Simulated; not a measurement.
**CO on a two-dimensional sheet of AlP of the honeycomb type: a line through an energy map**

One line of a two-coordinate grid on CO on a two-dimensional sheet of AlP of the honeycomb type (8 atoms of substrate and one adsorbate in a 2 × 2 cell): height of C9 above the plane of Al1 is varied, at tilt of the C9-O10 axis from the surface normal = 45°.

Method: DFT PBE+D3(BJ), scalar-relativistic, plane waves, PAW.

**1. Starting point**

It takes space group Cm (No. 8, monoclinic). Conventional cell: a = 13.603 Å, b = 7.854 Å, c = 18.002 Å, α = 90.00°, β = 90.00°, γ = 90.00°. Around Al (site symmetry m) lie 3 P at 2.27 Å. Al (site symmetry 1) has 3 P at 2.27 Å and 1 C at 2.49 Å as nearest neighbours. Around Al (site symmetry m) lie 1 O at 1.46 Å. P (site symmetry m) is surrounded by 3 Al at 2.27 Å. P (site symmetry 1) is surrounded by 1 O at 2.00 Å and 3 Al at 2.27 Å. Around C (site symmetry m) lie 1 O at 1.16 Å. O (site symmetry m) is surrounded by 1 C at 1.16 Å and 1 Al at 1.46 Å.

Coordinates:

```
Al P C O
1.0
     7.85371    0.00000    0.00000
    -3.92686    6.80152    0.00000
     0.00000    0.00000   18.00177
Al P C O
4 4 1 1
Direct
  0.16667 0.33333 0.22220
  0.16667 0.83333 0.22220
  0.66667 0.33333 0.22220
  0.66667 0.83333 0.22220
  0.33333 0.16667 0.22230
  0.33333 0.66667 0.22230
  0.83333 0.16667 0.22230
  0.83333 0.66667 0.22230
  0.50000 0.00000 0.16443
  0.56030 0.93970 0.20999
```

This is the geometry of the first run shown, built on a cell relaxed beforehand with the same method.

**2. What is varied**

Atoms count from 1 in the order of the input.

CO stands on one site of a rigid substrate while its tilt and height are varied at a fixed bond length.

The axes are (1) tilt of the C9-O10 axis from the surface normal: 7 values from 0 to 90 °; (2) height of C9 above the plane of Al1: 6 values from −1.26 to 0.29 Å.

Nothing else is relaxed. Points are written as (first, second).

**3. Point (45°, −1.04 Å)**

The cell repeats along c, and a dipole correction in the vacuum removes the field between the copies.

The input, input.yaml:

```yaml
crystal:
  lattice:
    - [7.8537136616, -1.0e-10, 0.0]
    - [-3.9268568308, 6.801515545, 0.0]
    - [0.0, 0.0, 18.0017745678]
  atoms:
    - { symbol: Al, position: [0.1666666667, 0.3333333333, 0.2222003161] }
    - { symbol: Al, position: [0.1666666667, 0.8333333333, 0.2222003161] }
    - { symbol: Al, position: [0.6666666667, 0.3333333333, 0.2222003161] }
    - { symbol: Al, position: [0.6666666667, 0.8333333333, 0.2222003161] }
    - { symbol: P, position: [0.3333333333, 0.1666666667, 0.2222988935] }
    - { symbol: P, position: [0.3333333333, 0.6666666667, 0.2222988935] }
    - { symbol: P, position: [0.8333333333, 0.1666666667, 0.2222988935] }
    - { symbol: P, position: [0.8333333333, 0.6666666667, 0.2222988935] }
    - { symbol: C, position: [0.5, 0.0, 0.1644282339] }
    - { symbol: O, position: [0.56029861, -0.06029861, 0.2099928455] }
basis:
  ecutwfc: 420
kpoints:
  mp_grid: { grid: [6, 6, 1] }
hamiltonian:
  xc: pbe
  dispersion: d3bj
scf:
  occupations: { method: gaussian, width: 0.05 }
output:
  forces: true
  eigenvalues: true
efield:
  axis: 3
  dipole_correction: true
  ramp_width: 0.04
```

On the command line:

```console
dft run input.yaml --threads 1 --pin off --max-ram 3072MiB --backend cpu --events-out ev --progress --plain --runs-dir out
```

The log of the run, shortened:

```text
Warning: RAYON_NUM_THREADS=1 ignored (pool sized by the plan → 1); use --threads N
[...]
Pseudopotentials: kind: paw
Pseudopotential: Al, paw, valence charge 3, recommended cutoff 420 eV (normal), Al.paw
Pseudopotential: P, paw, valence charge 5, recommended cutoff 420 eV (normal), P.paw
Pseudopotential: C, paw, valence charge 4, recommended cutoff 420 eV (normal), C.paw
Pseudopotential: O, paw, valence charge 6, recommended cutoff 420 eV (normal), O.paw
Functional definition: PBE
[...]
Crystal: 10 atoms, lattice volume = 961.604 Å³
Basis set: ecut = 420 eV, 18763 PW (Γ), exchange–correlation on 108×108×250 points (8 copies of the dense FFT grid, shifted against one another)
Bands: 31, of which v1, the nominal top of the filled ones, is band 21 counted from 1 (20 counted from 0)
Symmetry: 2 space group operations
Space group: Cm (ITA 8), of the structure as read, at distance tolerance 9.9e-5 Å
k-points: 13 of 36 (time reversal used)
[...]
SCF iter   1: F=—  HF=-5981.752204 eV  |F-HF|=—  |Δ(HF+E_count)|=         —  Δρ=6.68e-3  dr2=9.95e-1  ethr=1.77e-3  p=0.062 e·Å  D=1.17e-2 V/Å  ΔV_dip=-0.21 eV  dr2_dipole=1.27e-2  V_vac-E_F(+/−)=3.98/4.19 eV  ⟨swp⟩=12.5  Hψ=3186  notcnv=0  defer=9
[...]
SCF iter  11: F=-5981.565707 eV  HF=-5981.565707 eV  |F-HF|=2.74e-7  |Δ(HF+E_count)|=   7.78e-7  Δρ=1.68e-6  dr2=3.97e-8  ethr=2.38e-10  p=0.018 e·Å  D=3.41e-3 V/Å  ΔV_dip=-0.06 eV  dr2_dipole=6.78e-11  V_vac-E_F(+/−)=4.29/4.35 eV  ⟨swp⟩=19.5  Hψ=2627  notcnv=0
[...]
SCF converged after 11 iterations
Free energy (F): -5981.565707 eV
[...]
E sigma→0 (E₀):  -5981.562956 eV
Entropy (-TS):   -0.005501 eV (-0.550 meV/atom)
Fermi energy:    -2.322057 eV
Dipole field:    D = 0.003410 V/Å  (p = 0.018122 e·Å, saw-weighted, corrected)
Work function:   Φ+ = 4.2872 eV   Φ− = 4.3486 eV
Levels:          The Fermi level and band energies are counted from a zero that moves with the ramp; work functions are not
[...]
--- Forces (eV/Å), atoms counted from 1 ---
  atom   1  Al    -0.57632304     0.33274026     0.63239218
  atom   2  Al    -0.40859252    -0.54082786     0.03159107
  atom   3  Al     0.26407440     0.62426543     0.03159107
  atom   4  Al    12.56040142    -7.25175114     2.48954251
  atom   5  P      0.17599087    -0.10160837     0.45352403
  atom   6  P     -1.09344660    -5.77310584     0.87447401
  atom   7  P      4.45293301     3.83350545     0.87447401
  atom   8  P     -0.05477871     0.03162650    -0.07292298
[...]
--- Band table (eV; the first three rows and the last of 13) ---
[...]
```

Run time: 44 s. Hardware: 1 thread of Arm Neoverse V1, shared host; peak memory 0.89 GiB.

This gives work function 4.29 eV (top face), 4.35 eV (bottom face); dipole along +c 0.018 e·Å per cell.

**4. The run at (45°, −0.82 Å)**

Changes to input.yaml since step 3:

```diff
@@ -14,4 +14,4 @@
     - { symbol: P, position: [0.8333333333, 0.6666666667, 0.2222988935] }
-    - { symbol: C, position: [0.5, 0.0, 0.1644282339] }
-    - { symbol: O, position: [0.56029861, -0.06029861, 0.2099928455] }
+    - { symbol: C, position: [0.5, 0.0, 0.1766492513] }
+    - { symbol: O, position: [0.56029861, -0.06029861, 0.2222138629] }
 basis:
```

On the command line:

```console
dft run input.yaml --threads 1 --pin off --max-ram 3072MiB --backend cpu --events-out ev --progress --plain --runs-dir out
```

The log of the run, shortened:

```text
Warning: RAYON_NUM_THREADS=1 ignored (pool sized by the plan → 1); use --threads N
[...]
[... 6 set-up lines as earlier in the session ...]
[...]
Crystal: 10 atoms, lattice volume = 961.604 Å³
Basis set: ecut = 420 eV, 18763 PW (Γ), exchange–correlation on 108×108×250 points (8 copies of the dense FFT grid, shifted against one another)
Bands: 31, of which v1, the nominal top of the filled ones, is band 21 counted from 1 (20 counted from 0)
[... 2 set-up lines as earlier in the session ...]
[...]
SCF converged after 12 iterations
Free energy (F): -5980.781702 eV
[...]
E sigma→0 (E₀):  -5980.778342 eV
Entropy (-TS):   -0.006719 eV (-0.672 meV/atom)
Fermi energy:    -2.286280 eV
Dipole field:    D = 0.006383 V/Å  (p = 0.033920 e·Å, saw-weighted, corrected)
Work function:   Φ+ = 4.2131 eV   Φ− = 4.3280 eV
Levels:          The Fermi level and band energies are counted from a zero that moves with the ramp; work functions are not
[...]
--- Forces (eV/Å), atoms counted from 1 ---
  atom   1  Al    -0.58659861     0.33867287     0.42739796
  atom   2  Al    -0.41629160    -0.51815580    -0.02257742
  atom   3  Al     0.24059028     0.61959700    -0.02257742
  atom   4  Al    14.13343215    -8.15994086     0.23306801
  atom   5  P      0.07973970    -0.04603774     0.55849643
  atom   6  P     -1.05641725    -5.99309753     0.25968462
  atom   7  P      4.66196608     3.91143294     0.25968462
  atom   8  P     -0.08547816     0.04935084    -0.05619525
[...]
--- Band table (eV; the first three rows and the last of 13) ---
[...]
```

It took 46 s on 1 thread of Arm Neoverse V1, shared host; peak memory 0.89 GiB.

This gives work function 4.21 eV (top face), 4.33 eV (bottom face); dipole along +c 0.034 e·Å per cell.

**5. Grid point (45°, −0.56 Å)**

Changes to input.yaml since step 4:

```diff
@@ -14,4 +14,4 @@
     - { symbol: P, position: [0.8333333333, 0.6666666667, 0.2222988935] }
-    - { symbol: C, position: [0.5, 0.0, 0.1766492513] }
-    - { symbol: O, position: [0.56029861, -0.06029861, 0.2222138629] }
+    - { symbol: C, position: [0.5, 0.0, 0.1910922719] }
+    - { symbol: O, position: [0.56029861, -0.06029861, 0.2366568835] }
 basis:
```

On the command line:

```console
dft run input.yaml --threads 1 --pin off --max-ram 3072MiB --backend cpu --events-out ev --progress --plain --runs-dir out
```

The log of the run, shortened:

```text
Warning: RAYON_NUM_THREADS=1 ignored (pool sized by the plan → 1); use --threads N
[...]
[... 6 set-up lines as earlier in the session ...]
[...]
Crystal: 10 atoms, lattice volume = 961.604 Å³
Basis set: ecut = 420 eV, 18763 PW (Γ), exchange–correlation on 108×108×250 points (8 copies of the dense FFT grid, shifted against one another)
Bands: 31, of which v1, the nominal top of the filled ones, is band 21 counted from 1 (20 counted from 0)
[... 2 set-up lines as earlier in the session ...]
[...]
SCF converged after 11 iterations
Free energy (F): -5980.983811 eV
[...]
E sigma→0 (E₀):  -5980.980933 eV
Entropy (-TS):   -0.005757 eV (-0.576 meV/atom)
Fermi energy:    -2.199933 eV
Dipole field:    D = 0.011092 V/Å  (p = 0.058943 e·Å, saw-weighted, corrected)
Work function:   Φ+ = 4.0695 eV   Φ− = 4.2691 eV
Levels:          The Fermi level and band energies are counted from a zero that moves with the ramp; work functions are not
[...]
--- Forces (eV/Å), atoms counted from 1 ---
  atom   1  Al    -0.61905963     0.35741424     0.21311633
  atom   2  Al    -0.44363913    -0.47170820    -0.09454051
  atom   3  Al     0.18669172     0.62005685    -0.09454051
  atom   4  Al    12.48071590    -7.20574469    -2.50888544
  atom   5  P     -0.14092541     0.08136332     0.54822054
  atom   6  P     -0.86895668    -5.91995031    -0.55035524
  atom   7  P      4.69234902     3.71251371    -0.55035524
  atom   8  P     -0.10286015     0.05938633    -0.00856559
[...]
--- Band table (eV; the first three rows and the last of 13) ---
[...]
```

Run time: 44 s. Hardware: 1 thread of Arm Neoverse V1, shared host; peak memory 0.89 GiB.

Read from this run: work function 4.07 eV (top face), 4.27 eV (bottom face); dipole along +c 0.059 e·Å per cell.

**6. Grid point (45°, −0.21 Å)**

Changes to input.yaml since step 5:

```diff
@@ -14,4 +14,4 @@
     - { symbol: P, position: [0.8333333333, 0.6666666667, 0.2222988935] }
-    - { symbol: C, position: [0.5, 0.0, 0.1910922719] }
-    - { symbol: O, position: [0.56029861, -0.06029861, 0.2366568835] }
+    - { symbol: C, position: [0.5, 0.0, 0.2105347995] }
+    - { symbol: O, position: [0.56029861, -0.06029861, 0.2560994111] }
 basis:
```

On the command line:

```console
dft run input.yaml --threads 1 --pin off --max-ram 3072MiB --backend cpu --events-out ev --progress --plain --runs-dir out
```

The log of the run, shortened:

```text
Warning: RAYON_NUM_THREADS=1 ignored (pool sized by the plan → 1); use --threads N
[...]
[... 6 set-up lines as earlier in the session ...]
[...]
Crystal: 10 atoms, lattice volume = 961.604 Å³
Basis set: ecut = 420 eV, 18763 PW (Γ), exchange–correlation on 108×108×250 points (8 copies of the dense FFT grid, shifted against one another)
Bands: 31, of which v1, the nominal top of the filled ones, is band 21 counted from 1 (20 counted from 0)
[... 2 set-up lines as earlier in the session ...]
[...]
SCF converged after 9 iterations
Free energy (F): -5982.718568 eV
[...]
E sigma→0 (E₀):  -5982.718371 eV
Entropy (-TS):   -0.000395 eV (-0.039 meV/atom)
Fermi energy:    -2.100072 eV
Dipole field:    D = 0.014616 V/Å  (p = 0.077670 e·Å, saw-weighted, corrected)
Work function:   Φ+ = 3.9266 eV   Φ− = 4.1897 eV
Levels:          The Fermi level and band energies are counted from a zero that moves with the ramp; work functions are not
[...]
--- Forces (eV/Å), atoms counted from 1 ---
  atom   1  Al    -0.68674457     0.39649216    -0.28494366
  atom   2  Al    -0.45080255    -0.35697734    -0.14545274
  atom   3  Al     0.08375017     0.56889513    -0.14545274
  atom   4  Al     6.96052613    -4.01866163    -3.29635276
  atom   5  P     -0.42351092     0.24451415     0.34980224
  atom   6  P     -0.51309197    -5.13601953    -1.27472241
  atom   7  P      4.19137740     3.01236045    -1.27472241
  atom   8  P     -0.06291226     0.03632241     0.02571620
[...]
--- Band table (eV; the first three rows and the last of 13) ---
[...]
```

Run time: 39 s. Hardware: 1 thread of Arm Neoverse V1, shared host; peak memory 0.89 GiB.

This gives gap on the mesh 0.14 eV (a mesh can miss band crossings, so it may be none); dipole along +c 0.078 e·Å per cell.

**7. The run at (45°, 0.29 Å)**

Changes to input.yaml since step 6:

```diff
@@ -14,4 +14,4 @@
     - { symbol: P, position: [0.8333333333, 0.6666666667, 0.2222988935] }
-    - { symbol: C, position: [0.5, 0.0, 0.2105347995] }
-    - { symbol: O, position: [0.56029861, -0.06029861, 0.2560994111] }
+    - { symbol: C, position: [0.5, 0.0, 0.2383098391] }
+    - { symbol: O, position: [0.56029861, -0.06029861, 0.2838744507] }
 basis:
```

On the command line:

```console
dft run input.yaml --threads 1 --pin off --max-ram 3072MiB --backend cpu --events-out ev --progress --plain --runs-dir out
```

The log of the run, shortened:

```text
Warning: RAYON_NUM_THREADS=1 ignored (pool sized by the plan → 1); use --threads N
[...]
[... 6 set-up lines as earlier in the session ...]
[...]
Crystal: 10 atoms, lattice volume = 961.604 Å³
Basis set: ecut = 420 eV, 18763 PW (Γ), exchange–correlation on 108×108×250 points (8 copies of the dense FFT grid, shifted against one another)
Bands: 31, of which v1, the nominal top of the filled ones, is band 21 counted from 1 (20 counted from 0)
[... 2 set-up lines as earlier in the session ...]
[...]
SCF converged after 9 iterations
Free energy (F): -5985.603770 eV
[...]
E sigma→0 (E₀):  -5985.603770 eV
Fermi energy:    -2.352913 eV
Dipole field:    D = 0.010976 V/Å  (p = 0.058328 e·Å, saw-weighted, corrected)
Work function:   Φ+ = 4.2276 eV   Φ− = 4.4252 eV
Levels:          The Fermi level and band energies are counted from a zero that moves with the ramp; work functions are not
[...]
--- Forces (eV/Å), atoms counted from 1 ---
  atom   1  Al    -0.81598873     0.47111131    -0.75774048
  atom   2  Al    -0.37094257    -0.31112439    -0.18794919
  atom   3  Al     0.08397035     0.47680788    -0.18794919
  atom   4  Al     1.71527553    -0.99031479    -1.09641722
  atom   5  P     -0.53634344     0.30965803     0.14106943
  atom   6  P     -0.42042634    -3.48328809    -1.56902354
  atom   7  P      2.80640280     2.10574394    -1.56902354
  atom   8  P      0.02804033    -0.01618909     0.02955315
[...]
--- Band table (eV; the first three rows and the last of 13) ---
[...]
```

Run time: 51 s. Hardware: 1 thread of Arm Neoverse V1, shared host; peak memory 0.91 GiB.

Read from this run: gap on the mesh 0.45 eV (a mesh can miss band crossings, so it may be none); dipole along +c 0.058 e·Å per cell.

**8. The line in numbers**

```
height of C9 above the plane of Al1 (Å)  step  energy (eV)  slope (eV per Å)  band gap on the k-mesh (eV)  dipole moment (e·Å)
                                  −1.26     –         2.59               7.4                         0.15                0.000
                                  −1.04     3         4.04               5.3                         0.00                0.018
                                  −0.82     4         4.82               1.6                         0.00                0.034
                                  −0.56     5         4.62              −3.0                         0.00                0.059
                                  −0.21     6         2.89              −6.0                         0.14                0.078
                                   0.29     7         0.00              −5.2                         0.45                0.058
```

Energies count from the lowest point of the line. Rows without a step come from runs not printed here or follow by symmetry. Slopes come from the forces (and the stress, where the cell changes), not from differences of energies.

In words: The energy is lowest at the end of the line, 0.29 Å, so the minimum along this coordinate may lie outside the range. The highest point computed, at −0.82 Å, lies 4.82 eV above the lowest. The gap on the mesh reads zero on part of the line; semilocal functionals close small gaps early. This is one cut through a surface in two coordinates; the map's lowest point lies off it. The gap on the mesh closes on part of the grid. Spin polarisation was off, so a magnetic state was not tested. Where forces pass 15 eV/Å atoms stand far too close, the PAW spheres overlap strongly and those numbers are rough.
